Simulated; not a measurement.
# BaTl2S4: what a guessed cell relaxes into, part 3 of 3

The task: take a trial cell of BaTl2S4 to zero force and stress.

DFT PBE, scalar-relativistic, plane waves, PAW. Earlier steps stand in the parts before.

### 4 Final relaxation

The end of the coarse run is made exact in the group found at a tolerance of 0.06 Å and reduced to its primitive cell.

Input file input.yaml:

```yaml
crystal:
  lattice:
    - [3.9284238999, 2.2680765961, 4.2132026948]
    - [-3.9284238999, 2.2680765961, 4.2132026948]
    - [0.0, -4.5361531922, 4.2132026948]
  atoms:
    - { symbol: Ba, position: [0.0, 0.0, 0.0] }
    - { symbol: Tl, position: [0.7102148927, 0.7102148927, 0.7102148927] }
    - { symbol: Tl, position: [0.2897851073, 0.2897851073, 0.2897851073] }
    - { symbol: S, position: [0.5, 0.5, 0.5] }
    - { symbol: S, position: [0.0, 0.0, 0.5] }
    - { symbol: S, position: [0.5, 0.0, 0.0] }
    - { symbol: S, position: [0.0, 0.5, 0.0] }
basis:
  ecutwfc: 420
kpoints:
  mp_grid: { grid: [6, 6, 6] }
hamiltonian:
  xc: pbe
scf:
  occupations: { method: gaussian, width: 0.1 }
output:
  forces: true
  stress: true
  eigenvalues: true
  write_density: true
  write_potential: true
  elf: true
  volumetric_format: npy
relax:
  adjacent_minimum: "off"
  f_tol: 0.01
  max_steps: 80
  cell: { stress_tol: 0.05 }
```

The run is started by

```sh
$ dft run input.yaml --threads 1 --pin off --max-ram 2560MiB --backend cpu --events-out ev --progress --plain --runs-dir out
```

Standard output:

```text
Warning: RAYON_NUM_THREADS=1 ignored (pool sized by the plan → 1); use --threads N
Engine: dft, x86_64-unknown-linux-gnu
Pseudopotentials: kind: paw
Pseudopotential: Ba, paw, valence charge 10, recommended cutoff 420 eV (normal), Ba.paw
Pseudopotential: Tl, paw, valence charge 13, recommended cutoff 420 eV (normal), Tl.paw
Pseudopotential: S, paw, valence charge 6, recommended cutoff 420 eV (normal), S.paw
Functional definition: PBE
  parameter kappa = 0.804
  parameter beta = 0.06672455060314922
  exchange = pbe_x(kappa = kappa, mu = beta*pi^2/3)
  correlation = pbe_c(beta = beta)
Crystal: 7 atoms, lattice volume = 225.237 Å³
Basis set: ecut = 420 eV, 4419 PW (Γ), exchange–correlation on 90×90×90 points (8 copies of the dense FFT grid, shifted against one another)
Bands: 37, of which v1, the nominal top of the filled ones, is band 30 counted from 1 (29 counted from 0)
Symmetry: 12 space group operations
Space group: R-3m (ITA 166), of the structure as read, at distance tolerance 6.1e-5 Å
k-points: 32 of 216
Non-local potential: Ba, projectors of the file, l = 0: 3, l = 1: 2, l = 2: 2, l = 3: 2
Non-local potential: Tl, projectors of the file, l = 0: 2, l = 1: 2, l = 2: 2, l = 3: 1
Non-local potential: S, projectors of the file, l = 0: 2, l = 1: 2, l = 2: 2
PAW form: soft (Blöchl's): semilocal exchange-correlation on the pseudo side does not see the compensation charge
PAW one-centre angular grid: Ba, 194 points (default); XC on 64 Gauss nodes
PAW one-centre angular grid: Tl, 590 points (default); XC on 64 Gauss nodes
PAW one-centre angular grid: S, 110 points (default); XC on 64 Gauss nodes
Initial density: superposition of atomic densities (neutral atoms: chi_scale 0, normalization atom), corrected by the library's trained network
Initial wavefunctions: pseudopotential atomic-orbital guess
Functional: x = pbe(κ = 0.804, μ = 0.2195149727645171), c = pbe(β = 0.06672455060314922)
SCF iter   1: F=—  HF=-32448.334342 eV  |F-HF|=—  |Δ(HF+E_count)|=         —  Δρ=5.34e-3  dr2=1.89e-1  ethr=1.77e-3  ⟨swp⟩=8.3  Hψ=6198  notcnv=0  defer=20
preconditioner: auto → LDOS  [metal: Δε(μ)=0.033 eV  Ē_g=10.553 eV  σ=0.100 eV  W_gap=0.18  n_scr=44 (ndim 8)  ℏωp=18.8 eV  f_vac=0.034  D(μ)=8.99/eV (n_scr^D=80)  β→1.0]
SCF iter   2: F=—  HF=-32448.321366 eV  |F-HF|=—  |Δ(HF+E_count)|=   1.30e-2  Δρ=3.02e-3  dr2=5.07e-2  ethr=3.15e-4  ⟨swp⟩=1.0  Hψ=1440  notcnv=0  defer=26
SCF iter   3: F=—  HF=-32448.318399 eV  |F-HF|=—  |Δ(HF+E_count)|=   2.97e-3  Δρ=2.00e-3  dr2=2.74e-2  ethr=8.45e-5  ⟨swp⟩=2.5  Hψ=1842  notcnv=0  defer=26
SCF iter   4: F=—  HF=-32448.315234 eV  |F-HF|=—  |Δ(HF+E_count)|=   3.16e-3  Δρ=6.32e-4  dr2=1.71e-3  ethr=4.56e-5  ⟨swp⟩=2.5  Hψ=1785  notcnv=0  defer=26
SCF iter   5: F=—  HF=-32448.314959 eV  |F-HF|=—  |Δ(HF+E_count)|=   2.75e-4  Δρ=2.14e-4  dr2=1.85e-4  ethr=2.85e-6  ⟨swp⟩=2.4  Hψ=2028  notcnv=0  defer=26
SCF iter   6: F=—  HF=-32448.314953 eV  |F-HF|=—  |Δ(HF+E_count)|=   6.05e-6  Δρ=5.87e-5  dr2=1.35e-5  ethr=3.09e-7  ⟨swp⟩=2.8  Hψ=2103  notcnv=0  defer=26
SCF iter   7: F=—  HF=-32448.314899 eV  |F-HF|=—  |Δ(HF+E_count)|=   5.40e-5  Δρ=1.58e-5  dr2=5.96e-7  ethr=2.26e-8  ⟨swp⟩=2.2  Hψ=1871  notcnv=0  defer=26
SCF iter   8: F=-32448.314900 eV  HF=-32448.314900 eV  |F-HF|=1.74e-8  |Δ(HF+E_count)|=   2.81e-7  Δρ=4.06e-6  dr2=4.24e-8  ethr=1.67e-10  ⟨swp⟩=14.0  Hψ=8957  notcnv=0
SCF 1 converged in 8 iterations: F = -32448.314900 eV  dr2 = 4.24e-8
relax step   1: F+E_penalty+E_count = -32448.31489973 eV  Δ(F+E_penalty+E_count) = +0.000e0 eV  max|allowed force component| = 1.619e-2 eV/Å  Δτ_max = 0.0000 Å  P = +0.003 GPa  Ω = 225.237 Å³  (8 SCF iters, dr2 threshold 1.00e-7 eV, accepted)
Crystal: 7 atoms, lattice volume = 226.469 Å³
Basis set: ecut = 420 eV, 4405 PW (Γ), exchange–correlation on 90×90×90 points (8 copies of the dense FFT grid, shifted against one another)
Initial density: handed on by an earlier stage of this run
Initial wavefunctions: those handed on with the density
iter 1 solved again at ethr=9.20e-6 eV; its pass at ethr=3.10e-3 eV (dr2=5.52e-3 eV) is discarded
SCF iter   1: F=—  HF=-32448.318963 eV  |F-HF|=—  |Δ(HF+E_count)|=         —  Δρ=1.03e-3  dr2=5.46e-3  ethr=9.20e-6  ⟨swp⟩=1.8  Hψ=6350  notcnv=0
preconditioner: auto → LDOS  [metal: Δε(μ)=0.000 eV  Ē_g=10.571 eV  σ=0.100 eV  W_gap=0.00  n_scr=44 (ndim 8)  ℏωp=18.8 eV  f_vac=0.035  D(μ)=10.77/eV (n_scr^D=92)  β→1.0]
SCF iter   2: F=—  HF=-32448.318510 eV  |F-HF|=—  |Δ(HF+E_count)|=   4.53e-4  Δρ=5.77e-4  dr2=1.55e-3  ethr=9.10e-6  ⟨swp⟩=2.1  Hψ=1670  notcnv=0
SCF iter   3: F=—  HF=-32448.318370 eV  |F-HF|=—  |Δ(HF+E_count)|=   1.40e-4  Δρ=4.15e-4  dr2=7.43e-4  ethr=2.58e-6  ⟨swp⟩=2.0  Hψ=1912  notcnv=0
SCF iter   4: F=—  HF=-32448.318242 eV  |F-HF|=—  |Δ(HF+E_count)|=   1.28e-4  Δρ=1.50e-4  dr2=1.59e-4  ethr=1.24e-6  ⟨swp⟩=2.0  Hψ=1606  notcnv=0
SCF iter   5: F=—  HF=-32448.318181 eV  |F-HF|=—  |Δ(HF+E_count)|=   6.08e-5  Δρ=5.34e-5  dr2=1.53e-5  ethr=2.65e-7  ⟨swp⟩=1.0  Hψ=1184  notcnv=0
SCF iter   6: F=—  HF=-32448.318179 eV  |F-HF|=—  |Δ(HF+E_count)|=   1.90e-6  Δρ=1.47e-5  dr2=7.32e-7  ethr=2.54e-8  ⟨swp⟩=3.0  Hψ=2007  notcnv=0
SCF iter   7: F=-32448.318179 eV  HF=-32448.318179 eV  |F-HF|=9.52e-9  |Δ(HF+E_count)|=   1.12e-7  Δρ=3.23e-6  dr2=3.00e-8  ethr=4.61e-10  ⟨swp⟩=9.2  Hψ=8474  notcnv=0
SCF 2 converged in 7 iterations: F = -32448.318179 eV  dr2 = 3.00e-8
relax step   2: F+E_penalty+E_count = -32448.31817872 eV  Δ(F+E_penalty+E_count) = -3.279e-3 eV  max|allowed force component| = 2.818e-2 eV/Å  Δτ_max = 0.0111 Å  P = -0.020 GPa  Ω = 226.469 Å³  energy of the carried Pulay correction = -1.209e-4 eV  (7 SCF iters, dr2 threshold 2.77e-7 eV, accepted)
Crystal: 7 atoms, lattice volume = 226.497 Å³
Basis set: ecut = 420 eV, 4417 PW (Γ), exchange–correlation on 90×90×90 points (8 copies of the dense FFT grid, shifted against one another)
iter 1 solved again at ethr=3.93e-6 eV; its pass at ethr=3.10e-3 eV (dr2=2.36e-3 eV) is discarded
SCF iter   1: F=—  HF=-32448.318755 eV  |F-HF|=—  |Δ(HF+E_count)|=         —  Δρ=6.27e-4  dr2=2.30e-3  ethr=3.93e-6  ⟨swp⟩=2.0  Hψ=5885  notcnv=0
preconditioner: auto → LDOS  [metal: Δε(μ)=0.005 eV  Ē_g=10.571 eV  σ=0.100 eV  W_gap=0.03  n_scr=32 (ndim 8)  ℏωp=18.8 eV  f_vac=0.033  D(μ)=10.82/eV (n_scr^D=92)  β→1.0]
SCF iter   2: F=—  HF=-32448.318560 eV  |F-HF|=—  |Δ(HF+E_count)|=   1.95e-4  Δρ=3.14e-4  dr2=5.79e-4  ethr=3.83e-6  ⟨swp⟩=1.0  Hψ=1184  notcnv=0
SCF iter   3: F=—  HF=-32448.318525 eV  |F-HF|=—  |Δ(HF+E_count)|=   3.53e-5  Δρ=2.11e-4  dr2=3.05e-4  ethr=9.65e-7  ⟨swp⟩=2.1  Hψ=2054  notcnv=0
SCF iter   4: F=—  HF=-32448.318494 eV  |F-HF|=—  |Δ(HF+E_count)|=   3.04e-5  Δρ=7.35e-5  dr2=2.77e-5  ethr=5.08e-7  ⟨swp⟩=2.0  Hψ=1929  notcnv=0
SCF iter   5: F=—  HF=-32448.318445 eV  |F-HF|=—  |Δ(HF+E_count)|=   4.97e-5  Δρ=2.92e-5  dr2=4.81e-6  ethr=4.62e-8  ⟨swp⟩=2.0  Hψ=1576  notcnv=0
SCF iter   6: F=—  HF=-32448.318444 eV  |F-HF|=—  |Δ(HF+E_count)|=   9.15e-7  Δρ=7.56e-6  dr2=3.01e-7  ethr=8.01e-9  ⟨swp⟩=2.2  Hψ=1932  notcnv=0
SCF iter   7: F=-32448.318444 eV  HF=-32448.318444 eV  |F-HF|=4.62e-9  |Δ(HF+E_count)|=   3.41e-8  Δρ=1.38e-6  dr2=3.44e-9  ethr=8.27e-11  ⟨swp⟩=6.6  Hψ=8472  notcnv=0
SCF 3 converged in 7 iterations: F = -32448.318444 eV  dr2 = 3.44e-9
relax step   3: F+E_penalty+E_count = -32448.31844365 eV  Δ(F+E_penalty+E_count) = -2.649e-4 eV  max|allowed force component| = 1.944e-2 eV/Å  Δτ_max = 0.0057 Å  P = +0.008 GPa  Ω = 226.497 Å³  energy of the carried Pulay correction = -1.236e-4 eV  (7 SCF iters, dr2 threshold 4.96e-8 eV, accepted)
Crystal: 7 atoms, lattice volume = 226.536 Å³
iter 1 solved again at ethr=2.85e-7 eV; its pass at ethr=3.10e-3 eV (dr2=1.71e-4 eV) is discarded
SCF iter   1: F=—  HF=-32448.318576 eV  |F-HF|=—  |Δ(HF+E_count)|=         —  Δρ=1.81e-4  dr2=1.71e-4  ethr=2.85e-7  ⟨swp⟩=2.2  Hψ=5644  notcnv=0
preconditioner: auto → LDOS  [metal: Δε(μ)=0.014 eV  Ē_g=10.566 eV  σ=0.100 eV  W_gap=0.08  n_scr=32 (ndim 8)  ℏωp=18.8 eV  f_vac=0.033  D(μ)=10.64/eV (n_scr^D=92)  β→1.0]
SCF iter   2: F=—  HF=-32448.318563 eV  |F-HF|=—  |Δ(HF+E_count)|=   1.27e-5  Δρ=9.73e-5  dr2=5.00e-5  ethr=2.84e-7  ⟨swp⟩=2.0  Hψ=1909  notcnv=0
SCF iter   3: F=—  HF=-32448.318565 eV  |F-HF|=—  |Δ(HF+E_count)|=   2.32e-6  Δρ=7.32e-5  dr2=3.24e-5  ethr=8.34e-8  ⟨swp⟩=2.1  Hψ=1696  notcnv=0
SCF iter   4: F=—  HF=-32448.318558 eV  |F-HF|=—  |Δ(HF+E_count)|=   7.85e-6  Δρ=2.39e-5  dr2=4.07e-6  ethr=5.40e-8  ⟨swp⟩=2.1  Hψ=1620  notcnv=0
SCF iter   5: F=—  HF=-32448.318508 eV  |F-HF|=—  |Δ(HF+E_count)|=   4.95e-5  Δρ=7.04e-6  dr2=2.47e-7  ethr=6.78e-9  ⟨swp⟩=1.0  Hψ=1184  notcnv=0
SCF iter   6: F=—  HF=-32448.318508 eV  |F-HF|=—  |Δ(HF+E_count)|=   4.16e-8  Δρ=2.38e-6  dr2=2.99e-8  ethr=4.11e-10  ⟨swp⟩=2.7  Hψ=2081  notcnv=0
SCF iter   7: F=-32448.318508 eV  HF=-32448.318508 eV  |F-HF|=4.73e-11  |Δ(HF+E_count)|=   5.06e-9  Δρ=4.58e-7  dr2=4.36e-10  ethr=3.94e-11  ⟨swp⟩=7.1  Hψ=7130  notcnv=0
SCF 4 converged in 7 iterations: F = -32448.318508 eV  dr2 = 4.36e-10
relax step   4: F+E_penalty+E_count = -32448.31850800 eV  Δ(F+E_penalty+E_count) = -6.435e-5 eV  max|allowed force component| = 4.562e-4 eV/Å  Δτ_max = 0.0027 Å  P = +0.000 GPa  Ω = 226.536 Å³  energy of the carried Pulay correction = -1.274e-4 eV  (7 SCF iters, dr2 threshold 2.36e-8 eV, accepted)
Initial wavefunctions: pseudopotential atomic-orbital guess (no wavefunctions were taken with the density)
iter 1 solved again at ethr=9.90e-8 eV; its pass at ethr=3.10e-3 eV (dr2=5.94e-5 eV) is discarded
SCF iter   1: F=—  HF=-32448.318678 eV  |F-HF|=—  |Δ(HF+E_count)|=         —  Δρ=1.19e-5  dr2=4.57e-8  ethr=9.90e-8  ⟨swp⟩=3.0  Hψ=9617  notcnv=0
preconditioner: auto → LDOS  [metal: Δε(μ)=0.013 eV  Ē_g=10.565 eV  σ=0.100 eV  W_gap=0.07  n_scr=32 (ndim 8)  ℏωp=18.8 eV  f_vac=0.032  D(μ)=10.67/eV (n_scr^D=92)  β→1.0]
SCF iter   2: F=—  HF=-32448.318634 eV  |F-HF|=—  |Δ(HF+E_count)|=   4.41e-5  Δρ=2.05e-6  dr2=7.53e-9  ethr=7.61e-11  ⟨swp⟩=2.1  Hψ=2161  notcnv=0
SCF iter   3: F=—  HF=-32448.318634 eV  |F-HF|=—  |Δ(HF+E_count)|=   2.83e-9  Δρ=6.12e-7  dr2=7.45e-10  ethr=1.26e-11  ⟨swp⟩=2.1  Hψ=1934  notcnv=0
SCF iter   4: F=-32448.318634 eV  HF=-32448.318634 eV  |F-HF|=2.18e-11  |Δ(HF+E_count)|=  2.47e-10  Δρ=1.13e-7  dr2=2.59e-11  ethr=1.00e-12  ⟨swp⟩=5.8  Hψ=6820  notcnv=0
SCF 5 converged in 4 iterations: F = -32448.318634 eV  dr2 = 2.59e-11
relax step   5: F+E_penalty+E_count = -32448.31863352 eV  Δ(F+E_penalty+E_count) = -1.255e-4 eV  max|allowed force component| = 4.075e-4 eV/Å  Δτ_max = 0.0000 Å  P = +0.000 GPa  Ω = 226.536 Å³  stress off target by 8.47e-4 GPa  SCF on the basis re-selected at this cell (its energy is not comparable with the rows above)  (4 SCF iters)
basis re-selected at this cell: Δ(F+E_penalty+E_count) = -1.255e-4 eV, ΔP = -0.000 GPa vs the last step (what re-selecting the basis moved, of the pressure what is left beyond the Pulay correction that the steps carried, after the strain that the cell walked since its last selection, with what the two solves' SCF thresholds leave and, on support functions, any second-order correction that the steps lacked; it is no measure of the basis error at this ecutwfc). This SCF's stress stands 8.47e-4 GPa from its target on what of the cell is left free (relax.cell.stress_tol is 5.00e-2 GPa) and its largest allowed force component is 4.08e-4 eV/Å (relax.f_tol is 1.00e-2 eV/Å): within both
SCF converged after 4 iterations
Free energy (F): -32448.318634 eV
Harris-Foulkes:  -32448.318634 eV  (|F-HF|=2.18e-11)
Internal energy: -32448.265259 eV  (E = F + TS)
E sigma→0 (E₀):  -32448.291946 eV
Entropy (-TS):   -0.053375 eV (-7.625 meV/atom)
Fermi energy:    4.172152 eV
--- Per-component energies (eV) ---
  E_band       = -213.717098
  E_kinetic    = 1259.424782
  E_local      = -3403.042383  (includes V_loc(G=0)·N_el)
  E_nonlocal   = 807.205685
  E_hartree    = 1246.825886
  E_xc         = -1011.623969
  E_vxc        = -761.239860  (∫ρ·V_xc dr)
  E_paw        = -27960.872396  (= ΣΔE_a)
  E_vpaw       = -609.717143  (= ΣTr[D̂ρ^β])
  E_aug_tail   = 0.000073  (compensation charges beyond the density's cutoff)
  E_ewald      = -3386.182937
  E_smearing   = -0.053375  (= −TS)
  E_closure    = 0.000000  (closes the sum)
  Σ components = -32448.318634   (vs F -32448.318634, Δ=0.00e0)
--- Forces (eV/Å), atoms counted from 1 ---
  atom   1  Ba    -0.00000000     0.00000000     0.00000000
  atom   2  Tl    -0.00000000     0.00000000    -0.00040755
  atom   3  Tl    -0.00000000    -0.00000000     0.00040755
  atom   4  S     -0.00000000     0.00000000    -0.00000000
  atom   5  S     -0.00000000     0.00000000     0.00000000
  atom   6  S     -0.00000000     0.00000000    -0.00000000
  atom   7  S      0.00000000    -0.00000000     0.00000000
  max |Σ_I F_I| component: 4.63e-18 eV/Å
--- Stress (GPa, compression-positive) ---
        0.000254      -0.000000      -0.000000
       -0.000000       0.000254      -0.000000
       -0.000000      -0.000000       0.000847
  P = ⅓ Tr σ = 0.0005 GPa (0.005 kbar)
--- Band table (eV; the first three rows and the last of 32) ---
  k-point 0: bands = ["-21.7505", "-7.7806", "-7.3878", "-7.3878", "-7.3674", "-7.1782", "-7.1128", "-7.1128", "-6.5307", "-6.5307", "-6.4825", "-6.3887", "-6.3887", "-6.3862", "-6.3862", "-5.8495", "-5.7047", "-5.7047", "-2.0105", "0.8247", "1.5363", "2.3859", "2.3859", "2.6878", "2.6878", "3.7140", "3.7512", "3.7512", "4.0210", "4.3505", "4.3505", "6.7219", "6.7424", "6.7424", "7.3871", "8.7755", "8.7755"]
  k-point 1: bands = ["-21.7503", "-7.8439", "-7.5914", "-7.3911", "-7.2618", "-7.2535", "-7.1117", "-6.8735", "-6.5313", "-6.5108", "-6.4875", "-6.3909", "-6.3873", "-6.3867", "-6.3850", "-5.8498", "-5.6962", "-5.6745", "-1.8914", "0.3379", "1.7195", "2.3468", "2.6337", "2.7196", "2.7298", "3.4781", "3.6981", "3.7334", "3.9507", "4.2350", "4.2837", "6.4599", "6.9989", "7.0302", "7.6421", "8.8364", "9.0226"]
  k-point 2: bands = ["-21.7498", "-8.0260", "-7.6300", "-7.3977", "-7.3025", "-7.2107", "-7.1094", "-6.6926", "-6.5539", "-6.5327", "-6.4055", "-6.3940", "-6.3882", "-6.3840", "-6.3598", "-5.8978", "-5.6793", "-5.5500", "-1.5520", "-0.3726", "1.6985", "2.2706", "2.7004", "2.7943", "2.9295", "3.3343", "3.6411", "3.6911", "3.8995", "4.1345", "4.1728", "5.7804", "7.6234", "7.7809", "8.3465", "8.9592", "9.4825"]
  k-point 31: bands = ["-21.7476", "-8.2553", "-7.9104", "-7.9104", "-7.6611", "-6.6577", "-6.6577", "-6.5936", "-6.5400", "-6.5400", "-6.3936", "-6.3936", "-6.3898", "-6.3898", "-6.0434", "-5.6559", "-5.3654", "-5.3654", "-2.4385", "1.0332", "1.0768", "1.5483", "1.5483", "2.6687", "2.6687", "2.8488", "3.4196", "3.4196", "4.1915", "4.2514", "4.2514", "7.2312", "8.2707", "8.2707", "8.5236", "10.1483", "10.1650"]
--- Relaxed structure (4 steps of the walk, 4 accepted, 1 SCFs on fresh bases) ---
  F+E_penalty+E_count = -32448.31863352 eV   max|allowed force component| = 4.075e-4 eV/Å   (the final SCF, on the basis selected at the relaxed cell)
  cell:  # Å, volume = 226.5364 Å³
    - [3.955988432089905, 2.283990986178152, 4.178662659986211]
    - [-3.955988432089905, 2.283990986178152, 4.178662659986211]
    - [-1.8419703317113494e-19, -4.567981972356304, 4.178662659986211]
  atoms:
    - { symbol: Ba, position: [-3.921286764122363e-20, -3.9212867641223465e-20, -3.921286764122352e-20] }
    - { symbol: Tl, position: [0.7108567589786587, 0.7108567589786587, 0.7108567589786587] }
    - { symbol: Tl, position: [0.2891432410213416, 0.2891432410213416, 0.2891432410213416] }
    - { symbol: S, position: [0.5, 0.5, 0.5] }
    - { symbol: S, position: [2.7755575615628914e-17, 2.7755575615628914e-17, 0.5] }
    - { symbol: S, position: [0.5, 0.0, 2.7755575615628914e-17] }
    - { symbol: S, position: [0.0, 0.5, 2.7755575615628914e-17] }
```

It took 66 s on 1 thread of AMD EPYC 7B13 (Zen 3), shared host; peak memory 0.63 GiB.

Relaxation path:

```
step  E - E(step 1) (eV/cell)  largest force component (eV/Å)  pressure (GPa)  volume (Å³)
   1                   0.0000                          0.0162            0.00       225.24
   2                  -0.0033                          0.0282           -0.02       226.47
   3                  -0.0035                          0.0194            0.01       226.50
   4                  -0.0036                          0.0005            0.00       226.54
   5                  -0.0037                          0.0004            0.00       226.54
```

Step 1 is the start. Step 5 repeats the geometry before it on a plane-wave basis chosen anew for that cell, so its energy need not be comparable with the rows above.

Lengths and angles in the start's conventional setting:

|  | before | after | change |
| --- | --- | --- | --- |
| a (Å) | 7.857 | 7.912 | +0.7 % |
| b (Å) | 7.857 | 7.912 | +0.7 % |
| c (Å) | 12.640 | 12.536 | -0.8 % |
| volume (Å³/atom) | 32.18 | 32.36 | +0.6 % |
| shortest distance (Å) | 2.657 | 2.643 | -0.5 % |
| space group (0.01 Å) | R-3m | R-3m | same |

Forces and stress were held to the start's 12 operations: a distortion of lower symmetry was not tested.

The maps below are laid out on this run's own conventional cell (a, b, c = 7.912, 7.912, 12.536 Å).

Density in a lattice plane of the grid's cell (edges 7.91 and 12.54 Å, at 0.000 of the third edge), which holds Ba and Tl and S.

Ten even steps from '0' (0.01 e/Å³) to '9' (8.27 e/Å³):
```
1100000000000001
0000000000000000
0000000000000000
0000000000000000
5200000000000002
9400000000000004
2100000000000001
0000000000000000
1000000111000000
0100000101000001
1000000111000000
0000000000000000
2100000000000001
9400000000000004
5200000000000002
0000000000000000
0000000000000000
0000000000000000
1100000000000001
0100000000000001
```
Columns run along the first of these edges and rows up along the second, over one cell in 16 and 20 even steps from the bottom left corner. Atoms in the plane (fractional): Ba at (0.00, 0.00), Tl at (1.00, 0.71), Tl at (1.00, 0.29), S at (1.00, 0.50), S at (0.50, 0.50).

ELF in the same plane.

Values, 12 rows by 8 columns:
```
0.81 0.18 0.54 0.17 0.01 0.17 0.54 0.18
0.14 0.27 0.80 0.48 0.02 0.48 0.80 0.27
0.11 0.29 0.36 0.21 0.01 0.21 0.36 0.29
0.17 0.35 0.04 0.02 0.05 0.02 0.04 0.35
0.63 0.40 0.02 0.66 0.84 0.66 0.02 0.40
0.00 0.88 0.05 0.86 0.00 0.86 0.05 0.88
0.63 0.40 0.02 0.66 0.84 0.66 0.02 0.40
0.17 0.35 0.04 0.02 0.05 0.02 0.04 0.35
0.11 0.29 0.36 0.21 0.01 0.21 0.36 0.29
0.14 0.27 0.80 0.48 0.02 0.48 0.80 0.27
0.81 0.18 0.54 0.17 0.01 0.17 0.54 0.18
0.02 0.87 0.01 0.01 0.01 0.01 0.01 0.87
```
Columns run along the first of these edges and rows up along the second, over one cell in 8 and 12 even steps from the bottom left corner. Atoms in the plane (fractional): Ba at (0.00, 0.00), Tl at (1.00, 0.71), Tl at (1.00, 0.29), S at (1.00, 0.50), S at (0.50, 0.50).

Both are smooth fields of the valence electrons: close to the nuclei they are not physical.

The highest ELF values outside the cores: 0.91 in the shell around S, 0.8 Å from S; 0.90 beside S, off the lines to its neighbours, 0.9 Å from S.

### 5 Variant: mp_grid.grid [2, 2, 2], occupations.method fermi_dirac, occupations.width 0.01

Input file input.yaml:

```yaml
crystal:
  lattice:
    - [3.9559884321, 2.2839909862, 4.17866266]
    - [-3.9559884321, 2.2839909862, 4.17866266]
    - [0.0, -4.5679819724, 4.17866266]
  atoms:
    - { symbol: Ba, position: [0.0, 0.0, 0.0] }
    - { symbol: Tl, position: [0.710856759, 0.710856759, 0.710856759] }
    - { symbol: Tl, position: [0.289143241, 0.289143241, 0.289143241] }
    - { symbol: S, position: [0.5, 0.5, 0.5] }
    - { symbol: S, position: [0.0, 0.0, 0.5] }
    - { symbol: S, position: [0.5, 0.0, 0.0] }
    - { symbol: S, position: [0.0, 0.5, 0.0] }
basis:
  ecutwfc: 420
kpoints:
  mp_grid: { grid: [2, 2, 2] }
hamiltonian:
  xc: pbe
scf:
  occupations: { method: fermi_dirac, width: 0.01 }
output:
  forces: true
  eigenvalues: true
  stress: true
```

The run is started by

```sh
$ dft run input.yaml --threads 1 --pin off --max-ram 2560MiB --backend cpu --events-out ev --progress --plain --runs-dir out
```

Standard output, cut to the lines that bear on the results:

```text
Warning: RAYON_NUM_THREADS=1 ignored (pool sized by the plan → 1); use --threads N
[...]
[... 5 set-up lines as earlier in the session ...]
[...]
Crystal: 7 atoms, lattice volume = 226.536 Å³
[...]
  atom   3  Tl     0.00000000    -0.00000000     0.09206574
  atom   4  S      0.00000000     0.00000000     0.00000000
  atom   5  S      0.00000000    -0.00000000     0.00000000
  atom   6  S     -0.00000000    -0.00000000    -0.00000000
  atom   7  S      0.00000000    -0.00000000    -0.00000000
[...]
--- Stress (GPa, compression-positive) ---
        0.262987      -0.000000      -0.000000
       -0.000000       0.262987       0.000000
       -0.000000       0.000000      -1.492715
  P = ⅓ Tr σ = -0.3222 GPa (-3.222 kbar)
--- Band table (eV) ---
[...]
```

It took 3.3 s on 1 thread of AMD EPYC 7B13 (Zen 3), shared host; peak memory 0.48 GiB.

```tsv
run	ending	energy change	pressure (GPa)	gap (eV)	force (eV/Å)	cycles	time
step 4	converged	0	0.0	0.00	0.00	-	66 s
variant	converged	+34.2 meV/atom (σ→0)	-0.3	0.00	0.09	16	3.3 s
```

Changing the k-point mesh and smearing moves the energy by +34.2 meV/atom (σ→0 values), and the pressure goes from 0.0 to -0.3 GPa and the largest force goes from 0.00 to 0.09 eV/Å. More than one kind of setting changed, and this run alone doesn't tell their shares apart. The variant is not converged in its settings.

### 6 What came out

What follows sums up all 3 parts. Changes of volume or cell count from the first structure of part 1.

| quantity | value |
| --- | --- |
| symmetry at the end (tolerance 0.05 Å) | space group R-3m (No. 166) |
| conventional cell | a = 7.912 Å, b = 7.912 Å, c = 12.536 Å, α = 90.00°, β = 90.00°, γ = 120.00° |
| volume | 32.36 Å³/atom |
| energy over the elements | -0.32 eV/atom |
| gap on the mesh | none (metal) |

In words: The space group R-3m (No. 166) is kept, and the volume per atom grows by 13.1 % from the first guess. It lies below the elements, which doesn't yet make it stable: competing phases were not computed in this session. No finished test with a distortion of lower symmetry is shown, so the end may be a saddle point. Spin-orbit coupling is left out for Tl.
